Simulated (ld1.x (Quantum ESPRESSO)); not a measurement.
# How the radius of the local potential shapes a PAW potential for Cr

One potential is built and tested. Then the radius of the local potential is changed, to learn what it costs or gains.

Method: ld1.x (Quantum ESPRESSO) 7.5, Wu–Cohen, scalar-relativistic.

### Step 1. Settings

The settings as typed:

```
element                 : chromium (Cr, Z = 24)
type                    : PAW
frozen core             : [Ne] 3s2
valence charge          : 12
reference configuration : 3p6 3d5.5 4s0.5 4p0
partial waves           : 4s (bound): rcut 2.40, rcutus 2.55 bohr; 4s channel at 0.15 Ry: rcut 2.40, rcutus 2.55 bohr; 3p (bound): rcut 1.65, rcutus 2.00 bohr; 4p (bound, empty): rcut 1.65, rcutus 2.00 bohr; 3d (bound): rcut 1.05, rcutus 1.25 bohr; 3d channel at 0.9 Ry: rcut 1.05, rcutus 1.25 bohr; 4f channel at 0.25 Ry: rcut 1.35, rcutus 1.90 bohr
local potential         : all-electron potential smoothed inside 2.42 bohr (lloc = -1)
core correction         : Bessel-smoothed model core inside 0.75 bohr
augmentation charge     : BG, radius 1.00 bohr
```

An earlier all-electron run gives the scale for the radii.

All-electron outer shells of the reference configuration (Wu–Cohen, scalar-relativistic, ld1.x):

```
shell  level (eV)  outermost node (bohr)  outermost maximum (bohr)
   2p     -559.23                      –                      0.20
   3s      -72.43                   0.36                      0.78
   3p      -44.05                   0.33                      0.80
   4s       -3.69                   1.12                      2.78
   3d       -1.93                      –                      0.85
   4p       -0.79                   1.26                      3.99
```

### Step 2. The first potential

The input, Cr.in:

```
 &input
   title='Cr', zed=24., rel=1, dft='WC', iswitch=3,
   config='[Ar] 3d5.5 4s0.5 4p0 4f-2',
   nld=4, rlderiv=2.75, eminld=-5.0, emaxld=5.0, deld=0.02
 /
 &inputp
   pseudotype=3, lpaw=.true., tm=.true., lloc=-1, rcloc=2.42,
   nlcc=.true., new_core_ps=.true., rcore=0.75,
   which_augfun='BG', rmatch_augfun=1.00,
   file_pseudopw='Cr.UPF', file_wfcaegen='ae.wfc', file_wfcncgen='nc.wfc', file_beta='beta', file_chi='chi', file_wfcusgen='us.wfc'
 /
7
4S  1  0   0.50   0.00  2.40  2.55  0.0
4S  1  0   0.00   0.15  2.40  2.55  0.0
3P  2  1   6.00   0.00  1.65  2.00  0.0
4P  3  1   0.00   0.00  1.65  2.00  0.0
3D  3  2   5.50   0.00  1.05  1.25  0.0
3D  3  2   0.00   0.90  1.05  1.25  0.0
4F  4  3  -2.00   0.25  1.35  1.90  0.0
 &test
   configts(1)='3p6 3d5.5 4s0.5 4p0'
 /
```

The run is started by

```console
$ ld1.x < Cr.in > Cr.out
```

The output, Cr.out (without the banner and most projector matrices):

```text
     Program LD1 v.7.5

     !!!!!!!!!!!!!!!!!!! WARNING !!!!!!!!!!!!!!!!!!!!!!!
     Message from routine ld1_readin:
     US requires at least two energies per channel 4F
     !!!!!!!!!!!!!!!!!!!!!!!!!!!!!!!!!!!!!!!!!!!!!!!!!!!
     --------------------------- All-electron run ----------------------------

     Cr
     scalar relativistic calculation

     atomic number is 24.00
     dft =WC   lsd =0 sic =0 latt =0  beta=0.20 tr2=1.0E-14
     Exchange-correlation= WC
                           (   1   4  11   4   0   0   0)
     mesh =1183 r(mesh) =  99.18097 a.u. xmin = -7.00 dx = 0.01250
     1 Ry =  13.60569312 eV, c = 137.03599908

     n l     nl                  e(Ry)          e(Ha)          e(eV)
     1 0     1S 1( 2.00)      -432.0009      -216.0004     -5877.6715
     2 0     2S 1( 2.00)       -48.8943       -24.4472      -665.2412
     2 1     2P 1( 6.00)       -41.1029       -20.5515      -559.2340
     3 0     3S 1( 2.00)        -5.3237        -2.6618       -72.4323
     3 1     3P 1( 6.00)        -3.2375        -1.6187       -44.0480
     3 2     3D 1( 5.50)        -0.1415        -0.0708        -1.9253
     4 0     4S 1( 0.50)        -0.2709        -0.1354        -3.6851
     4 1     4P 1( 0.00)        -0.0583        -0.0291        -0.7925

     final scf error:  7.9E-15 reached in  37 iterations

     Etot =   -2100.233860 Ry,   -1050.116930 Ha,  -28575.137385 eV

     Ekin =    2121.460854 Ry,    1060.730427 Ha,   28863.945349 eV
     Encl =   -5015.333752 Ry,   -2507.666876 Ha,  -68237.091938 eV
     Eh   =     890.193155 Ry,     445.096577 Ha,   12111.694887 eV
     Exc  =     -96.554117 Ry,     -48.277058 Ha,   -1313.685683 eV

     normalization and overlap integrals

     s(1S/1S) =  1.000000  <r> =   0.0636  <r2> =    0.0054  r(max) =   0.0417
     s(2S/2S) =  1.000000  <r> =   0.2933  <r2> =    0.1017  r(max) =   0.2428
     s(2P/2P) =  1.000000  <r> =   0.2599  <r2> =    0.0832  r(max) =   0.1988
     s(3S/3S) =  1.000000  <r> =   0.9039  <r2> =    0.9451  r(max) =   0.7764
     s(3P/3P) =  1.000000  <r> =   0.9695  <r2> =    1.1130  r(max) =   0.7961
     s(3D/3D) =  1.000000  <r> =   1.6352  <r2> =    4.0191  r(max) =   0.8474
     s(4S/4S) =  1.000000  <r> =   3.4916  <r2> =   14.2878  r(max) =   2.7786
     s(4P/4P) =  1.000000  <r> =   5.6090  <r2> =   38.4069  r(max) =   3.9926

     ------------------------ End of All-electron run ------------------------

     --------------------- Generating PAW atomic setup --------------------

      Generating local potential from pseudized AE potential:
      Matching radius rcloc =   2.4200

      Local pseudo, rcloc= 2.392 Estimated cut-off energy=     4.26 Ry

      Computing core charge for nlcc:

       r > 0.76 : true rho core
      Core charge pseudized with two Bessel functions
      Integrated core pseudo-charge :   2.85
      Wfc-us  4S rcutus= 2.578  Estimated cut-off energy=     6.53 Ry
      Wfc-us  4S rcutus= 2.578  Estimated cut-off energy=     7.16 Ry
      Wfc-us  3P rcutus= 2.008  Estimated cut-off energy=    21.58 Ry
      Wfc-us  4P rcutus= 2.008  Estimated cut-off energy=    40.96 Ry
      Wfc-us  3D rcutus= 1.249  Estimated cut-off energy=    72.55 Ry
      Wfc-us  3D rcutus= 1.249  Estimated cut-off energy=    77.18 Ry
      Wfc-us  4F rcutus= 1.910  Estimated cut-off energy=    38.04 Ry

     Required augmentation: BG   radius:    1.000000
     Message from routine us2paw:
     WARNING: using Bloechl style augmentation functions is not a good idea, as analytical overlap are not implemented in pwscf: use BESSEL or GAUSS instead.
     Message from routine us2paw:
     WARNING: using Bloechl style augmentation functions is not a good idea, as analytical overlap are not implemented in pwscf: use BESSEL or GAUSS instead.
     Message from routine us2paw:
     WARNING: using Bloechl style augmentation functions is not a good idea, as analytical overlap are not implemented in pwscf: use BESSEL or GAUSS instead.
     Message from routine us2paw:
     WARNING: using Bloechl style augmentation functions is not a good idea, as analytical overlap are not implemented in pwscf: use BESSEL or GAUSS instead.
     [... 1 repeated line left out ...]
     WARNING: using Bloechl style augmentation functions is not a good idea, as analytical overlap are not implemented in pwscf: use BESSEL or GAUSS instead.
     [... 1 repeated line left out ...]
     WARNING: using Bloechl style augmentation functions is not a good idea, as analytical overlap are not implemented in pwscf: use BESSEL or GAUSS instead.
     [... 1 repeated line left out ...]
     WARNING: using Bloechl style augmentation functions is not a good idea, as analytical overlap are not implemented in pwscf: use BESSEL or GAUSS instead.
     [... 1 repeated line left out ...]
     WARNING: using Bloechl style augmentation functions is not a good idea, as analytical overlap are not implemented in pwscf: use BESSEL or GAUSS instead.
     [... 1 repeated line left out ...]
     WARNING: using Bloechl style augmentation functions is not a good idea, as analytical overlap are not implemented in pwscf: use BESSEL or GAUSS instead.
     [... 1 repeated line left out ...]
     WARNING: using Bloechl style augmentation functions is not a good idea, as analytical overlap are not implemented in pwscf: use BESSEL or GAUSS instead.
     [... 1 repeated line left out ...]
     WARNING: using Bloechl style augmentation functions is not a good idea, as analytical overlap are not implemented in pwscf: use BESSEL or GAUSS instead.
     [... 1 repeated line left out ...]
     WARNING: using Bloechl style augmentation functions is not a good idea, as analytical overlap are not implemented in pwscf: use BESSEL or GAUSS instead.
     [... 1 repeated line left out ...]
     WARNING: using Bloechl style augmentation functions is not a good idea, as analytical overlap are not implemented in pwscf: use BESSEL or GAUSS instead.
     [... 1 repeated line left out ...]
     WARNING: using Bloechl style augmentation functions is not a good idea, as analytical overlap are not implemented in pwscf: use BESSEL or GAUSS instead.
     [... 1 repeated line left out ...]
     WARNING: using Bloechl style augmentation functions is not a good idea, as analytical overlap are not implemented in pwscf: use BESSEL or GAUSS instead.
     [... 1 repeated line left out ...]
     WARNING: using Bloechl style augmentation functions is not a good idea, as analytical overlap are not implemented in pwscf: use BESSEL or GAUSS instead.
     [... 1 repeated line left out ...]
     WARNING: using Bloechl style augmentation functions is not a good idea, as analytical overlap are not implemented in pwscf: use BESSEL or GAUSS instead.
     [... 1 repeated line left out ...]
     WARNING: using Bloechl style augmentation functions is not a good idea, as analytical overlap are not implemented in pwscf: use BESSEL or GAUSS instead.
     [... 1 repeated line left out ...]
     WARNING: using Bloechl style augmentation functions is not a good idea, as analytical overlap are not implemented in pwscf: use BESSEL or GAUSS instead.
     [... 1 repeated line left out ...]
     WARNING: using Bloechl style augmentation functions is not a good idea, as analytical overlap are not implemented in pwscf: use BESSEL or GAUSS instead.
     [... 1 repeated line left out ...]
     WARNING: using Bloechl style augmentation functions is not a good idea, as analytical overlap are not implemented in pwscf: use BESSEL or GAUSS instead.
     [... 1 repeated line left out ...]
     WARNING: using Bloechl style augmentation functions is not a good idea, as analytical overlap are not implemented in pwscf: use BESSEL or GAUSS instead.
     [... 1 repeated line left out ...]
     WARNING: using Bloechl style augmentation functions is not a good idea, as analytical overlap are not implemented in pwscf: use BESSEL or GAUSS instead.
     [... 1 repeated line left out ...]
     WARNING: using Bloechl style augmentation functions is not a good idea, as analytical overlap are not implemented in pwscf: use BESSEL or GAUSS instead.
     [... 1 repeated line left out ...]
     WARNING: using Bloechl style augmentation functions is not a good idea, as analytical overlap are not implemented in pwscf: use BESSEL or GAUSS instead.
     [... 1 repeated line left out ...]
     WARNING: using Bloechl style augmentation functions is not a good idea, as analytical overlap are not implemented in pwscf: use BESSEL or GAUSS instead.
     [... 1 repeated line left out ...]
     WARNING: using Bloechl style augmentation functions is not a good idea, as analytical overlap are not implemented in pwscf: use BESSEL or GAUSS instead.
     [... 1 repeated line left out ...]
     WARNING: using Bloechl style augmentation functions is not a good idea, as analytical overlap are not implemented in pwscf: use BESSEL or GAUSS instead.
     [... 1 repeated line left out ...]
     WARNING: using Bloechl style augmentation functions is not a good idea, as analytical overlap are not implemented in pwscf: use BESSEL or GAUSS instead.
     [... 1 repeated line left out ...]
     WARNING: using Bloechl style augmentation functions is not a good idea, as analytical overlap are not implemented in pwscf: use BESSEL or GAUSS instead.
     Gaussians generated with zeta:    33.785156

     Estimated PAW energy = -196.971846 Ryd

     The PAW screened D coefficients
     0.35503     0.36773     0.00000     0.00000     0.00000     0.00000
     0.00000
     0.36773     0.38124     0.00000     0.00000     0.00000     0.00000
     0.00000
     0.00000     0.00000    -3.56347    -0.57404     0.00000     0.00000
     0.00000
     0.00000     0.00000    -0.57404    -0.87608     0.00000     0.00000
     0.00000
     0.00000     0.00000     0.00000     0.00000    -3.08456    -2.20348
     0.00000
     0.00000     0.00000     0.00000     0.00000    -2.20348    -1.58802
     0.00000
     0.00000     0.00000     0.00000     0.00000     0.00000     0.00000
    -0.10860

     The PAW descreened D coefficients (US)
    -1.43090    -1.52546     0.00000     0.00000     0.00000     0.00000
     0.00000
    -1.52546    -1.62445     0.00000     0.00000     0.00000     0.00000
     0.00000
     0.00000     0.00000    14.66185    -3.32287     0.00000     0.00000
     0.00000
     0.00000     0.00000    -3.32287    -4.21066     0.00000     0.00000
     0.00000
     0.00000     0.00000     0.00000     0.00000     0.91753     1.06298
     0.00000
     0.00000     0.00000     0.00000     0.00000     1.06298     1.07402
     0.00000
     0.00000     0.00000     0.00000     0.00000     0.00000     0.00000
    -0.18462

     ------------------- End of pseudopotential generation -------------------

     [... the all-electron block is printed once more ...]


     Computing logarithmic derivative in   2.76134
     Computing logarithmic derivative in   2.76134
     Computing the partial wave expansion
     R is outside the sphere for l=    0 j= 0.00
     R is outside the sphere for l=    0 j= 0.00
     R is outside the sphere for l=    1 j= 0.00
     R is outside the sphere for l=    1 j= 0.00
     R is outside the sphere for l=    2 j= 0.00
     R is outside the sphere for l=    2 j= 0.00
     R is outside the sphere for l=    3 j= 0.00

     ---------------------- Testing the pseudopotential ----------------------

     Cr
     scalar relativistic calculation

     atomic number is 24.00   valence charge is 12.00
     dft = SLA  PW   WCX  PBC   lsd =0 sic =0 latt =0  beta=0.20 tr2=1.0E-14
     mesh =1183 r(mesh) =  99.18097 xmin = -7.00 dx = 0.01250

     n l     nl             e AE (Ry)        e PS (Ry)    De AE-PS (Ry)
     2 1     3P   1( 6.00)       -3.23747       -3.23757        0.00010
     3 2     3D   1( 5.50)       -0.14151       -0.14160        0.00009
     1 0     4S   1( 0.50)       -0.27085       -0.27091        0.00006
     3 1     4P   1( 0.00)       -0.05825       -0.05834        0.00008

     eps = 7.5E-15  iter =  9

     Etot =   -2100.233860 Ry,   -1050.116930 Ha,  -28575.137385 eV
     Etotps =  -196.971854 Ry,     -98.485927 Ha,   -2679.938594 eV

     Ekin =     157.548980 Ry,      78.774490 Ha,    2143.563076 eV
     Encl =    -362.136534 Ry,    -181.068267 Ha,   -4927.118544 eV
     Ehrt =     104.169725 Ry,      52.084863 Ha,    1417.301314 eV
     Ecxc =     -96.554025 Ry,     -48.277013 Ha,   -1313.684440 eV
     (Ecc =      -3.719609 Ry,      -1.859804 Ha,     -50.607854 eV)

     ---------------------- End of pseudopotential test ----------------------
```

Wall time 4.1 s (1 thread, shared host). (Generation and the later configuration tests together.)

All-electron and pseudo partial waves u(r) = r·R(r), from the program's wave files:

| r (bohr) | 3d AE | 3d PS | 4p AE | 4p PS |
| --- | --- | --- | --- | --- |
| 0.128 | 0.0759 | 0.0089 | -0.0795 | 0.0310 |
| 0.255 | 0.2812 | 0.0645 | -0.0454 | 0.1150 |
| 0.382 | 0.4883 | 0.1872 | 0.0408 | 0.2301 |
| 0.510 | 0.6404 | 0.3615 | 0.1087 | 0.3473 |
| 0.638 | 0.7306 | 0.5415 | 0.1401 | 0.4360 |
| 0.765 | 0.7695 | 0.6780 | 0.1393 | 0.4743 |
| 0.893 | 0.7735 | 0.7472 | 0.1163 | 0.4544 |
| 1.020 | 0.7559 | 0.7540 | 0.0805 | 0.3825 |
| 1.148 | 0.7262 | 0.7267 | 0.0378 | 0.2745 |
| 1.275 | 0.6909 | 0.6909 | -0.0069 | 0.1541 |
| 1.402 | 0.6533 | 0.6533 | -0.0514 | 0.0408 |
| 1.530 | 0.6152 | 0.6152 | -0.0945 | -0.0528 |
| 1.658 | 0.5783 | 0.5783 | -0.1350 | -0.1218 |
| 1.785 | 0.5433 | 0.5433 | -0.1723 | -0.1701 |
| 1.912 | 0.5104 | 0.5104 | -0.2066 | -0.2065 |
| 2.040 | 0.4794 | 0.4794 | -0.2380 | -0.2380 |
| 2.168 | 0.4506 | 0.4506 | -0.2664 | -0.2664 |
| 2.295 | 0.4240 | 0.4240 | -0.2918 | -0.2918 |
| 2.422 | 0.3994 | 0.3994 | -0.3145 | -0.3145 |
| 2.550 | 0.3763 | 0.3763 | -0.3349 | -0.3349 |
| 2.678 | 0.3549 | 0.3549 | -0.3529 | -0.3529 |
| 2.805 | 0.3351 | 0.3351 | -0.3685 | -0.3685 |
| 2.932 | 0.3165 | 0.3165 | -0.3821 | -0.3821 |
| 3.060 | 0.2990 | 0.2990 | -0.3937 | -0.3937 |
| 3.188 | 0.2826 | 0.2826 | -0.4035 | -0.4035 |
| 3.315 | 0.2673 | 0.2673 | -0.4115 | -0.4115 |

(Part 1 of 3 ends here.)
